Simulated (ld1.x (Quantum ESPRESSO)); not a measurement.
**An ultrasoft potential for Cr, from input to tests**

Task: generate the file, and judge it by its errors in other configurations, its logarithmic derivatives, its ghosts and its cutoff.

Program: ld1.x (Quantum ESPRESSO) 7.5. Reference atom: LDA (PW92), scalar-relativistic, spherical and spin-unpolarised. All values are calculated.

## (1) Starting point

Typed settings, in words:

```
element                 : chromium (Cr, Z = 24)
type                    : ultrasoft
frozen core             : [Ne]
valence charge          : 14
reference configuration : 3s2 3p6 3d6 4s0 4p0
partial waves           : 3s (bound): rcut 1.75, rcutus 1.90 bohr; 4s (bound, empty): rcut 1.75, rcutus 1.90 bohr; 3p (bound): rcut 1.35, rcutus 1.65 bohr; 4p (bound, empty): rcut 1.35, rcutus 1.65 bohr; 3d (bound): rcut 1.50, rcutus 1.80 bohr; 3d channel at 0.95 Ry: rcut 1.50, rcutus 1.80 bohr
local potential         : all-electron potential smoothed inside 1.30 bohr (lloc = -1)
core correction         : not asked for
augmentation charge     : built from norm-conserving waves at rcut, not smoothed further
```

The outer shells as boxes (Hund's rule for the drawing; the calculation is spin-unpolarised):

```
[Ne] core
3s [↑↓]
3p [↑↓][↑↓][↑↓]
3d [↑↓][↑ ][↑ ][↑ ][↑ ]
4s [  ]
4p [  ][  ][  ]
```

The nodes and maxima of the atom's own shells, from an earlier all-electron run, set the scale for the radii.

All-electron outer shells of the reference configuration (LDA (PW92), scalar-relativistic, ld1.x):

| shell | level (eV) | outermost node (bohr) | outermost maximum (bohr) |
| --- | --- | --- | --- |
| 2s | -663.01 | 0.09 | 0.24 |
| 2p | -557.88 | – | 0.20 |
| 3s | -71.30 | 0.36 | 0.78 |
| 3p | -43.17 | 0.33 | 0.80 |
| 4s | -3.74 | 1.13 | 2.81 |
| 3d | -1.50 | – | 0.85 |
| 4p | -0.93 | 1.26 | 4.20 |

## (2) Generation

Contents of Cr.in:

```
 &input
   title='Cr', zed=24., rel=1, dft='PW', iswitch=3,
   config='[Ar] 3d6 4s0 4p0',
   nld=3, rlderiv=2.05, eminld=-7.0, emaxld=5.0, deld=0.02
 /
 &inputp
   pseudotype=3, tm=.true., lloc=-1, rcloc=1.30,
   nlcc=.false.,
   file_pseudopw='Cr.UPF', file_wfcaegen='ae.wfc', file_wfcncgen='nc.wfc', file_beta='beta', file_chi='chi', file_wfcusgen='us.wfc'
 /
6
3S  1  0   2.00   0.00  1.75  1.90  0.0
4S  2  0   0.00   0.00  1.75  1.90  0.0
3P  2  1   6.00   0.00  1.35  1.65  0.0
4P  3  1   0.00   0.00  1.35  1.65  0.0
3D  3  2   6.00   0.00  1.50  1.80  0.0
3D  3  2   0.00   0.95  1.50  1.80  0.0
 &test
   configts(1)='3s2 3p6 3d6 4s0 4p0'
 /
```

Started as:

```sh
ld1.x < Cr.in > Cr.out
```

The output, Cr.out (without the banner and most projector matrices):

```text
     Program LD1 v.7.5
     --------------------------- All-electron run ----------------------------

     Cr
     scalar relativistic calculation

     atomic number is 24.00
     dft =PW   lsd =0 sic =0 latt =0  beta=0.20 tr2=1.0E-14
     Exchange-correlation= PW
                           (   1   4   0   0   0   0   0)
     mesh =1183 r(mesh) =  99.18097 a.u. xmin = -7.00 dx = 0.01250
     1 Ry =  13.60569312 eV, c = 137.03599908

     n l     nl                  e(Ry)          e(Ha)          e(eV)
     1 0     1S 1( 2.00)      -431.0416      -215.5208     -5864.6195
     2 0     2S 1( 2.00)       -48.7303       -24.3651      -663.0089
     2 1     2P 1( 6.00)       -41.0032       -20.5016      -557.8774
     3 0     3S 1( 2.00)        -5.2405        -2.6203       -71.3011
     3 1     3P 1( 6.00)        -3.1730        -1.5865       -43.1704
     3 2     3D 1( 6.00)        -0.1105        -0.0553        -1.5036
     4 0     4S 1( 0.00)        -0.2746        -0.1373        -3.7355
     4 1     4P 1( 0.00)        -0.0684        -0.0342        -0.9307

     final scf error:  6.6E-15 reached in  31 iterations

     Etot =   -2096.835716 Ry,   -1048.417858 Ha,  -28528.903275 eV

     Ekin =    2116.952260 Ry,    1058.476130 Ha,   28802.602800 eV
     Encl =   -5011.798332 Ry,   -2505.899166 Ha,  -68188.990102 eV
     Eh   =     891.243368 Ry,     445.621684 Ha,   12125.983766 eV
     Exc  =     -93.233011 Ry,     -46.616506 Ha,   -1268.499739 eV

     normalization and overlap integrals

     s(1S/1S) =  1.000000  <r> =   0.0637  <r2> =    0.0055  r(max) =   0.0417
     s(2S/2S) =  1.000000  <r> =   0.2939  <r2> =    0.1020  r(max) =   0.2428
     s(2P/2P) =  1.000000  <r> =   0.2602  <r2> =    0.0834  r(max) =   0.1988
     s(3S/3S) =  1.000000  <r> =   0.9063  <r2> =    0.9509  r(max) =   0.7764
     s(3P/3P) =  1.000000  <r> =   0.9726  <r2> =    1.1219  r(max) =   0.7961
     s(3D/3D) =  1.000002  <r> =   1.7723  <r2> =    4.9053  r(max) =   0.8474
     s(4S/4S) =  1.000000  <r> =   3.5523  <r2> =   14.7968  r(max) =   2.8135
     s(4P/4P) =  1.000000  <r> =   5.5575  <r2> =   37.2370  r(max) =   4.1973

     ------------------------ End of All-electron run ------------------------

     --------------------- Generating US pseudopotential ---------------------

      Generating local potential from pseudized AE potential:
      Matching radius rcloc =   1.3000

      Local pseudo, rcloc= 1.313 Estimated cut-off energy=    14.44 Ry

      Wfc   3S  rcut= 1.772  Using Troullier-Martins method
      Wfc-us  3S rcutus= 1.910  Estimated cut-off energy=    15.61 Ry

      Wfc   4S  rcut= 1.772  Using Troullier-Martins method
      Wfc-us  4S rcutus= 1.910  Estimated cut-off energy=    32.22 Ry

      Wfc   3P  rcut= 1.346  Using Troullier-Martins method
      Wfc-us  3P rcutus= 1.644  Estimated cut-off energy=    31.20 Ry

      Wfc   4P  rcut= 1.346  Using Troullier-Martins method
      Wfc-us  4P rcutus= 1.644  Estimated cut-off energy=    58.47 Ry

      Wfc   3D  rcut= 1.487  Using Troullier-Martins method
      Wfc-us  3D rcutus= 1.817  Estimated cut-off energy=    34.67 Ry

      Wfc   3D  rcut= 1.487  Using Troullier-Martins method
      Wfc-us  3D rcutus= 1.817  Estimated cut-off energy=    53.59 Ry

     ------------------- End of pseudopotential generation -------------------

     [... the all-electron block is printed once more ...]


     Computing logarithmic derivative in   2.04565

       Warning: n=3, l=1 expected 1 nodes, found 2
       Setting wfc to zero for this iteration
       (This warning will only be printed once per wavefunction)

       Zero norm: self consistency problem; state:  5 (l=  1, j=0.0)
     Computing logarithmic derivative in   2.04565
     Computing the partial wave expansion
     R is outside the sphere for l=    0 j= 0.00
     R is outside the sphere for l=    0 j= 0.00
     R is outside the sphere for l=    1 j= 0.00
     R is outside the sphere for l=    1 j= 0.00
     R is outside the sphere for l=    2 j= 0.00
     R is outside the sphere for l=    2 j= 0.00

     ---------------------- Testing the pseudopotential ----------------------

     Cr
     scalar relativistic calculation

     atomic number is 24.00   valence charge is 14.00
     dft =PW   lsd =0 sic =0 latt =0  beta=0.20 tr2=1.0E-14
     mesh =1183 r(mesh) =  99.18097 xmin = -7.00 dx = 0.01250

     n l     nl             e AE (Ry)        e PS (Ry)    De AE-PS (Ry)
     1 0     3S   1( 2.00)       -5.24053       -5.24053       -0.00000
     2 1     3P   1( 6.00)       -3.17296       -3.17296       -0.00000
     3 2     3D   1( 6.00)       -0.11051       -0.11051        0.00000
     2 0     4S   1( 0.00)       -0.27455       -0.17700       -0.09755  !
     3 1     4P   1( 0.00)       -0.06840       -0.06840        0.00000

     eps = 7.9E-15  iter = 11

     Etot =   -2096.835716 Ry,   -1048.417858 Ha,  -28528.903275 eV
     Etotps =  -172.877536 Ry,     -86.438768 Ha,   -2352.118703 eV

     Ekin =      36.691145 Ry,      18.345573 Ha,     499.208462 eV
     Encl =    -373.326671 Ry,    -186.663335 Ha,   -5079.368114 eV
     Ehrt =     148.818489 Ry,      74.409244 Ha,    2024.778688 eV
     Ecxc =     -19.512438 Ry,      -9.756219 Ha,    -265.480249 eV
     Epseu=      34.451939 Ry,      17.225969 Ha,     468.742509 eV

     ---------------------- End of pseudopotential test ----------------------
```

Wall time 5.3 s (1 thread of Neoverse-V1, shared host). (Generation and the later configuration tests together.)

All-electron and pseudo partial waves u(r) = r·R(r), from the program's wave files:

| r (bohr) | 4s AE | 4s PS |
| --- | --- | --- |
| 0.095 | -0.0266 | 0.2000 |
| 0.190 | -0.1423 | 0.3845 |
| 0.285 | -0.0851 | 0.5396 |
| 0.380 | 0.0372 | 0.6546 |
| 0.475 | 0.1471 | 0.7224 |
| 0.570 | 0.2151 | 0.7407 |
| 0.665 | 0.2383 | 0.7118 |
| 0.760 | 0.2244 | 0.6418 |
| 0.855 | 0.1842 | 0.5398 |
| 0.950 | 0.1273 | 0.4168 |
| 1.045 | 0.0614 | 0.2840 |
| 1.140 | -0.0082 | 0.1516 |
| 1.235 | -0.0774 | 0.0278 |
| 1.330 | -0.1440 | -0.0817 |
| 1.425 | -0.2062 | -0.1742 |
| 1.520 | -0.2634 | -0.2500 |
| 1.615 | -0.3150 | -0.3110 |
| 1.710 | -0.3610 | -0.3604 |
| 1.805 | -0.4014 | -0.4014 |
| 1.900 | -0.4366 | -0.4366 |
| 1.995 | -0.4667 | -0.4667 |
| 2.090 | -0.4922 | -0.4922 |
| 2.185 | -0.5134 | -0.5134 |
| 2.280 | -0.5306 | -0.5306 |
| 2.375 | -0.5442 | -0.5442 |
| 2.470 | -0.5546 | -0.5546 |

(Continued in part 2 of 2.)
